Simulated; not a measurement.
# ScGa7N8: band edges up the ladder, part 2 of 4

Aim: the gap, band edges and levels at named points of ScGa7N8.

DFT PBEsol, scalar-relativistic, plane waves, PAW.

## (3) A loose first relaxation

Edit input.yaml of step 2 so:

```diff
@@ -25,3 +25,3 @@
 kpoints:
-  mp_grid: { grid: [4, 3, 3] }
+  mp_grid: { grid: [4, 6, 6] }
 hamiltonian:
@@ -34 +34,6 @@
   eigenvalues: true
+relax:
+  adjacent_minimum: "off"
+  f_tol: 0.05
+  max_steps: 80
+  cell: { stress_tol: 0.5 }
```

On the command line:

```bash
$ dft run input.yaml --threads 4 --pin off --max-ram 10240MiB --backend cpu --events-out ev --progress --plain --runs-dir out
```

The log of the run:

```text
Warning: RAYON_NUM_THREADS=4 ignored (pool sized by the plan → 4); use --threads N
Engine: dft, x86_64-unknown-linux-gnu
Pseudopotentials: kind: paw
Pseudopotential: Sc, paw, valence charge 11, recommended cutoff 420 eV (normal), Sc.paw
Pseudopotential: Ga, paw, valence charge 13, recommended cutoff 420 eV (normal), Ga.paw
Pseudopotential: N, paw, valence charge 5, recommended cutoff 420 eV (normal), N.paw
Functional definition: PBEsol
  exchange = pbesol_x
  correlation = pbesol_c
Crystal: 16 atoms, lattice volume = 191.700 Å³
Basis set: ecut = 420 eV, 3713 PW (Γ), exchange–correlation on 72×90×90 points (8 copies of the dense FFT grid, shifted against one another)
Bands: 87, of which v1, the nominal top of the filled ones, is band 71 counted from 1 (70 counted from 0)
Symmetry: 6 space group operations
Space group: P3m1 (ITA 156), of the structure as read, at distance tolerance 5.8e-5 Å
k-points: 24 of 144 (time reversal used)
Non-local potential: Sc, projectors of the file, l = 0: 3, l = 1: 2, l = 2: 3, l = 3: 1
Non-local potential: Ga, projectors of the file, l = 0: 2, l = 1: 2, l = 2: 3, l = 3: 1
Non-local potential: N, projectors of the file, l = 0: 2, l = 1: 2, l = 2: 1
PAW form: soft (Blöchl's): semilocal exchange-correlation on the pseudo side does not see the compensation charge
PAW frozen core: Sc, regenerated for the run's functional, and the local potential with it (the file was generated under x = pbe(κ = 0.804, μ = 0.2195149727645171), c = pbe(β = 0.06672455060314922))
PAW frozen core: Ga, regenerated for the run's functional, and the local potential with it (the file was generated under x = pbe(κ = 0.804, μ = 0.2195149727645171), c = pbe(β = 0.06672455060314922))
PAW frozen core: N, regenerated for the run's functional, and the local potential with it (the file was generated under x = pbe(κ = 0.804, μ = 0.2195149727645171), c = pbe(β = 0.06672455060314922))
PAW one-centre angular grid: Sc, 590 points (default); XC on 64 Gauss nodes
PAW one-centre angular grid: Ga, 590 points (default); XC on 64 Gauss nodes
PAW one-centre angular grid: N, 110 points (default); XC on 64 Gauss nodes
Initial density: superposition of atomic densities (neutral atoms: chi_scale 0, normalization atom), corrected by the library's trained network
Initial wavefunctions: pseudopotential atomic-orbital guess
Functional: x = pbesol(κ = 0.804, μ = 0.12345679012345678), c = pbesol(β = 0.046)
SCF iter   1: F=—  HF=-31352.474527 eV  |F-HF|=—  |Δ(HF+E_count)|=         —  Δρ=1.28e-2  dr2=3.17e-1  ethr=1.77e-3  ⟨swp⟩=5.9  Hψ=8694  notcnv=0  defer=12
preconditioner: auto → Resta (q_TF=auto, 2.595 Å⁻¹)  ε∞=4.9  [insulator: Δε(μ)=1.932 eV  Ē_g=16.065 eV  σ=0.100 eV  W_gap=1.00  n_scr=58 (ndim 8)  ℏωp=31.7 eV  f_vac=0.008  D(μ)=0.00/eV (n_scr^D=0)  ε∞_Penn≈4.9]
SCF iter   2: F=—  HF=-31352.386003 eV  |F-HF|=—  |Δ(HF+E_count)|=   8.85e-2  Δρ=2.32e-3  dr2=1.38e-2  ethr=2.23e-4  ⟨swp⟩=2.0  Hψ=3081  notcnv=0  defer=199
SCF iter   3: F=—  HF=-31352.383115 eV  |F-HF|=—  |Δ(HF+E_count)|=   2.89e-3  Δρ=1.02e-3  dr2=2.55e-3  ethr=9.69e-6  ⟨swp⟩=2.1  Hψ=3641  notcnv=0  defer=199
SCF iter   4: F=—  HF=-31352.382745 eV  |F-HF|=—  |Δ(HF+E_count)|=   3.70e-4  Δρ=4.07e-4  dr2=3.33e-4  ethr=1.80e-6  ⟨swp⟩=2.0  Hψ=2424  notcnv=0  defer=199
SCF iter   5: F=—  HF=-31352.382733 eV  |F-HF|=—  |Δ(HF+E_count)|=   1.19e-5  Δρ=1.89e-4  dr2=7.80e-5  ethr=2.34e-7  ⟨swp⟩=2.0  Hψ=3462  notcnv=0  defer=199
SCF iter   6: F=—  HF=-31352.382691 eV  |F-HF|=—  |Δ(HF+E_count)|=   4.27e-5  Δρ=5.63e-5  dr2=5.89e-6  ethr=5.49e-8  ⟨swp⟩=2.4  Hψ=3562  notcnv=0  defer=199
SCF iter   7: F=—  HF=-31352.382693 eV  |F-HF|=—  |Δ(HF+E_count)|=   2.43e-6  Δρ=1.71e-5  dr2=5.25e-7  ethr=4.15e-9  ⟨swp⟩=2.0  Hψ=3495  notcnv=0  defer=199
SCF iter   8: F=—  HF=-31352.382693 eV  |F-HF|=—  |Δ(HF+E_count)|=   5.96e-9  Δρ=7.41e-6  dr2=1.07e-7  ethr=7.04e-11  ⟨swp⟩=10.2  Hψ=9166  notcnv=0
SCF iter   9: F=-31352.382693 eV  HF=-31352.382693 eV  |F-HF|=9.82e-10  |Δ(HF+E_count)|=   1.20e-8  Δρ=2.14e-6  dr2=1.08e-8  ethr=7.04e-11  ⟨swp⟩=4.2  Hψ=6981  notcnv=0
SCF 1 converged in 9 iterations: F = -31352.382693 eV  dr2 = 1.08e-8
relax step   1: F+E_penalty+E_count = -31352.38269305 eV  Δ(F+E_penalty+E_count) = +0.000e0 eV  max|allowed force component| = 2.188e0 eV/Å  Δτ_max = 0.0000 Å  P = -2.999 GPa  Ω = 191.700 Å³  (9 SCF iters, dr2 threshold 1.00e-7 eV, accepted)
Crystal: 16 atoms, lattice volume = 189.556 Å³
Initial density: handed on by an earlier stage of this run
Initial wavefunctions: those handed on with the density
iter 1 solved again at ethr=1.14e-4 eV; its pass at ethr=3.10e-3 eV (dr2=1.62e-1 eV) is discarded
SCF iter   1: F=—  HF=-31352.779945 eV  |F-HF|=—  |Δ(HF+E_count)|=         —  Δρ=8.54e-3  dr2=1.67e-1  ethr=1.14e-4  ⟨swp⟩=1.7  Hψ=9018  notcnv=0
preconditioner: auto → Resta (q_TF=auto, 2.600 Å⁻¹)  ε∞=4.9  [insulator: Δε(μ)=2.102 eV  Ē_g=16.138 eV  σ=0.100 eV  W_gap=1.00  n_scr=58 (ndim 8)  ℏωp=31.9 eV  f_vac=0.006  D(μ)=0.00/eV (n_scr^D=0)  ε∞_Penn≈4.9]
SCF iter   2: F=—  HF=-31352.744095 eV  |F-HF|=—  |Δ(HF+E_count)|=   3.59e-2  Δρ=3.20e-3  dr2=1.46e-2  ethr=1.14e-4  ⟨swp⟩=2.1  Hψ=2925  notcnv=0
SCF iter   3: F=—  HF=-31352.741369 eV  |F-HF|=—  |Δ(HF+E_count)|=   2.73e-3  Δρ=1.40e-3  dr2=2.82e-3  ethr=1.03e-5  ⟨swp⟩=2.0  Hψ=2619  notcnv=0
SCF iter   4: F=—  HF=-31352.740846 eV  |F-HF|=—  |Δ(HF+E_count)|=   5.23e-4  Δρ=3.24e-4  dr2=2.31e-4  ethr=1.98e-6  ⟨swp⟩=2.0  Hψ=3717  notcnv=0
SCF iter   5: F=—  HF=-31352.740758 eV  |F-HF|=—  |Δ(HF+E_count)|=   8.83e-5  Δρ=1.16e-4  dr2=2.96e-5  ethr=1.63e-7  ⟨swp⟩=2.0  Hψ=2705  notcnv=0
SCF iter   6: F=—  HF=-31352.740757 eV  |F-HF|=—  |Δ(HF+E_count)|=   7.66e-7  Δρ=3.69e-5  dr2=3.07e-6  ethr=2.08e-8  ⟨swp⟩=2.0  Hψ=3527  notcnv=0
SCF iter   7: F=-31352.740757 eV  HF=-31352.740758 eV  |F-HF|=4.24e-7  |Δ(HF+E_count)|=   4.99e-7  Δρ=1.75e-5  dr2=5.19e-7  ethr=1.13e-9  ⟨swp⟩=7.0  Hψ=9510  notcnv=0
SCF 2 converged in 7 iterations: F = -31352.740757 eV  dr2 = 5.19e-7
relax step   2: F+E_penalty+E_count = -31352.74075710 eV  Δ(F+E_penalty+E_count) = -3.581e-1 eV  max|allowed force component| = 7.431e-1 eV/Å  Δτ_max = 0.0803 Å  P = -1.814 GPa  Ω = 189.556 Å³  energy of the carried Pulay correction = +6.517e-3 eV  (7 SCF iters, dr2 threshold 1.60e-6 eV, accepted)
Crystal: 16 atoms, lattice volume = 187.162 Å³
Basis set: ecut = 420 eV, 3689 PW (Γ), exchange–correlation on 72×90×90 points (8 copies of the dense FFT grid, shifted against one another)
iter 1 solved again at ethr=4.22e-5 eV; its pass at ethr=3.10e-3 eV (dr2=5.99e-2 eV) is discarded
SCF iter   1: F=—  HF=-31352.818338 eV  |F-HF|=—  |Δ(HF+E_count)|=         —  Δρ=5.15e-3  dr2=5.99e-2  ethr=4.22e-5  ⟨swp⟩=1.5  Hψ=7299  notcnv=0
preconditioner: auto → Resta (q_TF=auto, 2.606 Å⁻¹)  ε∞=5.0  [insulator: Δε(μ)=2.174 eV  Ē_g=16.148 eV  σ=0.100 eV  W_gap=1.00  n_scr=58 (ndim 8)  ℏωp=32.1 eV  f_vac=0.005  D(μ)=0.00/eV (n_scr^D=0)  ε∞_Penn≈5.0]
SCF iter   2: F=—  HF=-31352.805352 eV  |F-HF|=—  |Δ(HF+E_count)|=   1.30e-2  Δρ=1.57e-3  dr2=3.17e-3  ethr=4.22e-5  ⟨swp⟩=2.0  Hψ=2948  notcnv=0
SCF iter   3: F=—  HF=-31352.804907 eV  |F-HF|=—  |Δ(HF+E_count)|=   4.45e-4  Δρ=7.91e-4  dr2=8.67e-4  ethr=2.23e-6  ⟨swp⟩=2.0  Hψ=2534  notcnv=0
SCF iter   4: F=—  HF=-31352.804750 eV  |F-HF|=—  |Δ(HF+E_count)|=   1.57e-4  Δρ=1.96e-4  dr2=9.71e-5  ethr=6.10e-7  ⟨swp⟩=2.1  Hψ=3787  notcnv=0
SCF iter   5: F=—  HF=-31352.804738 eV  |F-HF|=—  |Δ(HF+E_count)|=   1.24e-5  Δρ=7.03e-5  dr2=1.02e-5  ethr=6.84e-8  ⟨swp⟩=2.0  Hψ=2869  notcnv=0
SCF iter   6: F=—  HF=-31352.804740 eV  |F-HF|=—  |Δ(HF+E_count)|=   2.35e-6  Δρ=3.06e-5  dr2=1.23e-6  ethr=1.13e-9  ⟨swp⟩=7.2  Hψ=9589  notcnv=0
SCF iter   7: F=-31352.804740 eV  HF=-31352.804740 eV  |F-HF|=2.99e-8  |Δ(HF+E_count)|=   5.21e-7  Δρ=9.51e-6  dr2=1.64e-7  ethr=8.66e-10  ⟨swp⟩=5.0  Hψ=8196  notcnv=0
SCF 3 converged in 7 iterations: F = -31352.804740 eV  dr2 = 1.64e-7
relax step   3: F+E_penalty+E_count = -31352.80473955 eV  Δ(F+E_penalty+E_count) = -6.398e-2 eV  max|allowed force component| = 2.132e-1 eV/Å  Δτ_max = 0.0277 Å  P = +0.340 GPa  Ω = 187.162 Å³  energy of the carried Pulay correction = +1.388e-2 eV  (7 SCF iters, dr2 threshold 1.60e-6 eV, accepted)
[... 9 lines left out ...]
relax step   4: F+E_penalty+E_count = -31352.80599528 eV  Δ(F+E_penalty+E_count) = -1.256e-3 eV  max|allowed force component| = 7.287e-2 eV/Å  Δτ_max = 0.0105 Å  P = +0.025 GPa  Ω = 187.458 Å³  energy of the carried Pulay correction = +1.297e-2 eV  (5 SCF iters, dr2 threshold 1.60e-6 eV, accepted)
[... 9 lines left out ...]
relax step   5: F+E_penalty+E_count = -31352.80630675 eV  Δ(F+E_penalty+E_count) = -3.115e-4 eV  max|allowed force component| = 2.395e-3 eV/Å  Δτ_max = 0.0045 Å  P = -0.002 GPa  Ω = 187.479 Å³  energy of the carried Pulay correction = +1.290e-2 eV  (5 SCF iters, dr2 threshold 3.32e-7 eV, accepted)
Initial wavefunctions: pseudopotential atomic-orbital guess (no wavefunctions were taken with the density)
iter 1 solved again at ethr=7.15e-9 eV; its pass at ethr=3.10e-3 eV (dr2=1.02e-5 eV) is discarded
SCF iter   1: F=—  HF=-31352.794658 eV  |F-HF|=—  |Δ(HF+E_count)|=         —  Δρ=1.24e-4  dr2=4.62e-6  ethr=7.15e-9  ⟨swp⟩=3.2  Hψ=13924  notcnv=0
preconditioner: auto → Resta (q_TF=auto, 2.605 Å⁻¹)  ε∞=5.0  [insulator: Δε(μ)=2.154 eV  Ē_g=16.104 eV  σ=0.100 eV  W_gap=1.00  n_scr=58 (ndim 8)  ℏωp=32.1 eV  f_vac=0.006  D(μ)=0.00/eV (n_scr^D=0)  ε∞_Penn≈5.0]
SCF iter   2: F=—  HF=-31352.794641 eV  |F-HF|=—  |Δ(HF+E_count)|=   1.71e-5  Δρ=6.64e-5  dr2=1.69e-6  ethr=3.26e-9  ⟨swp⟩=2.0  Hψ=3720  notcnv=0
SCF iter   3: F=—  HF=-31352.794642 eV  |F-HF|=—  |Δ(HF+E_count)|=   1.78e-6  Δρ=1.95e-5  dr2=1.07e-7  ethr=1.19e-9  ⟨swp⟩=2.0  Hψ=3284  notcnv=0
SCF iter   4: F=-31352.794642 eV  HF=-31352.794642 eV  |F-HF|=6.06e-9  |Δ(HF+E_count)|=   8.66e-8  Δρ=2.29e-6  dr2=7.34e-9  ethr=1.13e-11  ⟨swp⟩=4.3  Hψ=8794  notcnv=0
SCF 6 converged in 4 iterations: F = -31352.794642 eV  dr2 = 7.34e-9
relax step   6: F+E_penalty+E_count = -31352.79464236 eV  Δ(F+E_penalty+E_count) = +1.166e-2 eV  max|allowed force component| = 2.245e-3 eV/Å  Δτ_max = 0.0000 Å  P = -0.091 GPa  Ω = 187.479 Å³  stress off target by 9.12e-2 GPa  SCF on the basis re-selected at this cell (its energy is not comparable with the rows above)  (4 SCF iters)
basis re-selected at this cell: Δ(F+E_penalty+E_count) = +1.166e-2 eV, ΔP = -0.090 GPa vs the last step (what re-selecting the basis moved, of the pressure what is left beyond the Pulay correction that the steps carried, after the strain that the cell walked since its last selection, with what the two solves' SCF thresholds leave and, on support functions, any second-order correction that the steps lacked; it is no measure of the basis error at this ecutwfc). This SCF's stress stands 9.12e-2 GPa from its target on what of the cell is left free (relax.cell.stress_tol is 5.00e-1 GPa) and its largest allowed force component is 2.25e-3 eV/Å (relax.f_tol is 5.00e-2 eV/Å): within both
SCF converged after 4 iterations
Free energy (F): -31352.794642 eV
Harris-Foulkes:  -31352.794642 eV  (|F-HF|=6.06e-9)
Internal energy: -31352.794642 eV  (E = F + TS)
E sigma→0 (E₀):  -31352.794642 eV
Fermi energy:    10.311846 eV
--- Per-component energies (eV) ---
  E_band       = -193.871984
  E_kinetic    = 2121.463697
  E_local      = -14797.009275  (includes V_loc(G=0)·N_el)
  E_nonlocal   = 3456.984769
  E_hartree    = 6682.164747
  E_xc         = -1057.999555
  E_vxc        = -1143.411879  (∫ρ·V_xc dr)
  E_paw        = -15587.021461  (= ΣΔE_a)
  E_vpaw       = -3196.240523  (= ΣTr[D̂ρ^β])
  E_aug_tail   = 0.000486  (compensation charges beyond the density's cutoff)
  E_ewald      = -12177.772711
  E_core_change = 6.394660  (= ΣΔE_core)
  E_smearing   = -0.000000  (= −TS)
  E_closure    = -0.000000  (closes the sum)
  Σ components = -31352.794642   (vs F -31352.794642, Δ=0.00e0)
--- Forces (eV/Å), atoms counted from 1 ---
  atom   1  Sc     0.00000000     0.00000000     0.00055593
  atom   2  Ga     0.00013693     0.00007906    -0.00112630
  atom   3  Ga    -0.00013693     0.00007906    -0.00112630
  atom   4  Ga     0.00000000    -0.00015811    -0.00112630
  atom   5  Ga     0.00163425    -0.00094354    -0.00218377
  atom   6  Ga    -0.00000000     0.00188707    -0.00218377
  atom   7  Ga    -0.00000000    -0.00000000    -0.00027116
  atom   8  Ga    -0.00163425    -0.00094354    -0.00218377
  atom   9  N      0.00000000     0.00000000    -0.00145378
  atom  10  N     -0.00024185    -0.00013963     0.00198861
  atom  11  N      0.00024185    -0.00013963     0.00198861
  atom  12  N      0.00000000     0.00027926     0.00198861
  atom  13  N      0.00194433    -0.00112256     0.00188976
  atom  14  N      0.00000000     0.00224512     0.00188976
  atom  15  N     -0.00000000    -0.00000000    -0.00052615
  atom  16  N     -0.00194433    -0.00112256     0.00188976
  max |Σ_I F_I| component: 9.74e-6 eV/Å
--- Stress (GPa, compression-positive) ---
       -0.091172      -0.000000       0.000000
       -0.000000      -0.091172      -0.000000
        0.000000      -0.000000      -0.091117
  P = ⅓ Tr σ = -0.0912 GPa (-0.912 kbar)
--- Band table (eV; the first three rows and the last of 24) ---
  k-point 0: bands = ["-37.6318", "-16.5403", "-16.5403", "-16.5115", "-6.1604", "-5.4434", "-5.4434", "-5.3973", "-5.2735", "-5.1147", "-5.1147", "-5.0446", "-3.9688", "-3.9666", "-3.9666", "-3.9234", "-3.9234", "-3.9228", "-3.8888", "-3.8888", "-3.8704", "-3.8399", "-3.8399", "-3.7993", "-3.7993", "-3.7830", "-3.7605", "-3.7605", "-3.7442", "-3.7381", "-3.7255", "-3.7255", "-3.6956", "-3.6956", "-3.6692", "-3.6692", "-3.6552", "-3.6251", "-3.6251", "-3.6215", "-2.5407", "-2.5407", "-2.5106", "-2.2325", "-1.9975", "-1.8344", "-1.8344", "2.7431", "3.0126", "3.0126", "3.5228", "4.2315", "4.2315", "5.3181", "5.3181", "5.5482", "6.6985", "6.7084", "6.8862", "6.8862", "7.3952", "7.3952", "7.9795", "8.3294", "8.3294", "8.4954", "8.5200", "8.5200", "9.2301", "9.2325", "9.2325", "11.3868", "13.2652", "13.2652", "13.5202", "13.8742", "14.2732", "14.2732", "14.6694", "14.7836", "14.7836", "15.8621", "15.8621", "16.5144", "17.2991", "17.4370", "17.4370"]
  k-point 1: bands = ["-37.6318", "-16.5406", "-16.5404", "-16.5115", "-6.0988", "-5.4683", "-5.4411", "-5.3848", "-5.2689", "-5.1219", "-5.1128", "-5.0420", "-3.9657", "-3.9588", "-3.9447", "-3.9335", "-3.9193", "-3.9096", "-3.8941", "-3.8855", "-3.8617", "-3.8392", "-3.8357", "-3.8001", "-3.7959", "-3.7832", "-3.7618", "-3.7606", "-3.7449", "-3.7426", "-3.7318", "-3.7295", "-3.7032", "-3.6969", "-3.6788", "-3.6739", "-3.6642", "-3.6331", "-3.6282", "-3.6249", "-2.8363", "-2.5808", "-2.5452", "-2.2055", "-1.8995", "-1.7859", "-1.7727", "2.8076", "3.1227", "3.1618", "3.7098", "4.2985", "4.4701", "5.0080", "5.2893", "5.7206", "6.4554", "6.4716", "6.8327", "6.9596", "7.3874", "7.5205", "7.9285", "8.0843", "8.1697", "8.2982", "8.4510", "8.6547", "8.6921", "9.1766", "9.1902", "11.9320", "13.3436", "13.5240", "13.8135", "14.0043", "14.2946", "14.3197", "14.7162", "15.0685", "15.0842", "15.8836", "15.9503", "16.4995", "16.9849", "17.3918", "17.5742"]
  k-point 2: bands = ["-37.6318", "-16.5414", "-16.5406", "-16.5115", "-5.9390", "-5.5476", "-5.4364", "-5.3639", "-5.2552", "-5.1405", "-5.1089", "-5.0366", "-3.9535", "-3.9485", "-3.9365", "-3.9201", "-3.8971", "-3.8838", "-3.8834", "-3.8712", "-3.8418", "-3.8302", "-3.8269", "-3.8030", "-3.7916", "-3.7797", "-3.7725", "-3.7693", "-3.7559", "-3.7531", "-3.7420", "-3.7278", "-3.7160", "-3.7091", "-3.6964", "-3.6804", "-3.6774", "-3.6510", "-3.6414", "-3.6255", "-3.2869", "-2.6465", "-2.6176", "-2.1169", "-1.7991", "-1.7694", "-1.7037", "3.0054", "3.4210", "3.4866", "4.1094", "4.3600", "4.7119", "5.1424", "5.2861", "5.7286", "5.9960", "6.1197", "6.3970", "7.1136", "7.1319", "7.3811", "7.6340", "7.7288", "7.9016", "8.1993", "8.2348", "8.5435", "8.7257", "9.0582", "9.0813", "12.8600", "13.4882", "13.8836", "13.9230", "14.3840", "14.4203", "14.4930", "14.8298", "15.6966", "15.7677", "16.0279", "16.2391", "16.3799", "16.8002", "17.2880", "17.4824"]
  k-point 23: bands = ["-37.6317", "-16.5410", "-16.5406", "-16.5184", "-5.4923", "-5.4880", "-5.4009", "-5.3826", "-5.1697", "-5.1487", "-5.0665", "-5.0075", "-3.9079", "-3.9039", "-3.8975", "-3.8918", "-3.8872", "-3.8775", "-3.8758", "-3.8744", "-3.8645", "-3.8626", "-3.8520", "-3.8509", "-3.8350", "-3.7876", "-3.7859", "-3.7754", "-3.7589", "-3.7425", "-3.7284", "-3.7272", "-3.7207", "-3.7055", "-3.6946", "-3.6870", "-3.6815", "-3.6790", "-3.6541", "-3.1374", "-3.0053", "-2.9984", "-2.9900", "-2.9490", "-2.4614", "-1.9539", "-1.8649", "3.2956", "3.6657", "4.3954", "4.4313", "4.4991", "4.6378", "4.6737", "5.2195", "6.0410", "6.3661", "7.0241", "7.1585", "7.1891", "7.3829", "7.4225", "7.4358", "7.6029", "7.6062", "7.8493", "7.9081", "8.0003", "8.3742", "8.7538", "8.8558", "13.7012", "13.8613", "13.9575", "14.2851", "14.5855", "14.9775", "15.1101", "15.4056", "15.7575", "15.7650", "15.8627", "16.5538", "16.6076", "16.7128", "16.8152", "16.8153"]
--- Relaxed structure (5 steps of the walk, 5 accepted, 1 SCFs on fresh bases) ---
  F+E_penalty+E_count = -31352.79464236 eV   max|allowed force component| = 2.245e-3 eV/Å   (the final SCF, on the basis selected at the relaxed cell)
  cell:  # Å, volume = 187.4788 Å³
    - [6.455309899344945e-18, 3.227654949672489e-18, -5.2085032912780225]
    - [3.2234745222879986, 5.583221649506628, -7.414935301772262e-18]
    - [3.2234745222879986, -5.583221649506628, -5.323684023833232e-19]
  atoms:
    - { symbol: Sc, position: [0.00447163965215198, 0.16666666666666669, 0.3333333333333333] }
    - { symbol: Ga, position: [0.002451193736674432, 0.16784503151901609, 0.833922515759508] }
    - { symbol: Ga, position: [0.0024511937366744323, 0.666077484240492, 0.3321549684809839] }
    - { symbol: Ga, position: [0.0024511937366744323, 0.6660774842404921, 0.8339225157595082] }
    - { symbol: Ga, position: [0.5000297539033931, 0.33575718176064373, 0.6715143635212875] }
    - { symbol: Ga, position: [0.5000297539033931, 0.33575718176064373, 0.16424281823935627] }
    - { symbol: Ga, position: [0.5023914552131177, 0.8333333333333335, 0.6666666666666667] }
    - { symbol: Ga, position: [0.5000297539033931, 0.8284856364787124, 0.16424281823935627] }
    - { symbol: N, position: [0.6020128755296128, 0.16666666666666669, 0.3333333333333333] }
    - { symbol: N, position: [0.6256810711041636, 0.1656450779665024, 0.8328225389832511] }
    - { symbol: N, position: [0.6256810711041636, 0.6671774610167489, 0.33435492203349765] }
    - { symbol: N, position: [0.6256810711041636, 0.6671774610167489, 0.8328225389832513] }
    - { symbol: N, position: [0.12738335577644766, 0.3405308139980626, 0.6810616279961254] }
    - { symbol: N, position: [0.12738335577644766, 0.3405308139980627, 0.15946918600193732] }
    - { symbol: N, position: [0.12448790604308099, 0.8333333333333335, 0.6666666666666667] }
    - { symbol: N, position: [0.12738335577644766, 0.8189383720038746, 0.15946918600193738] }
```

Run time: 2.8 min. Hardware: 4 threads of AMD EPYC (Zen 3), shared host; peak memory 0.91 GiB.

Step by step:

| step | energy from step 1 (eV/cell) | largest force component (eV/Å) | pressure (GPa) | volume (Å³) |
| --- | --- | --- | --- | --- |
| 1 | 0.0000 | 2.1880 | -3.00 | 191.70 |
| 2 | -0.3581 | 0.7431 | -1.81 | 189.56 |
| 3 | -0.4220 | 0.2132 | 0.34 | 187.16 |
| 4 | -0.4233 | 0.0729 | 0.03 | 187.46 |
| 5 | -0.4236 | 0.0024 | 0.00 | 187.48 |
| 6 | -0.4119 | 0.0022 | -0.09 | 187.48 |

Step 1 is the start. Step 6 repeats the geometry before it on a plane-wave basis chosen anew for that cell, so its energy need not be comparable with the rows above.

|  | before | after | change |
| --- | --- | --- | --- |
| a (Å) | 5.266 | 5.209 | -1.1 % |
| b (Å) | 6.483 | 6.447 | -0.6 % |
| c (Å) | 6.483 | 6.447 | -0.6 % |
| volume (Å³/atom) | 11.98 | 11.72 | -2.2 % |
| shortest distance (Å) | 1.975 | 1.932 | -2.2 % |
| space group (0.01 Å) | P3m1 | P3m1 | same |

Forces and stress were held to the start's 6 operations: a distortion of lower symmetry was not tested.

[end of part 2 of 4]
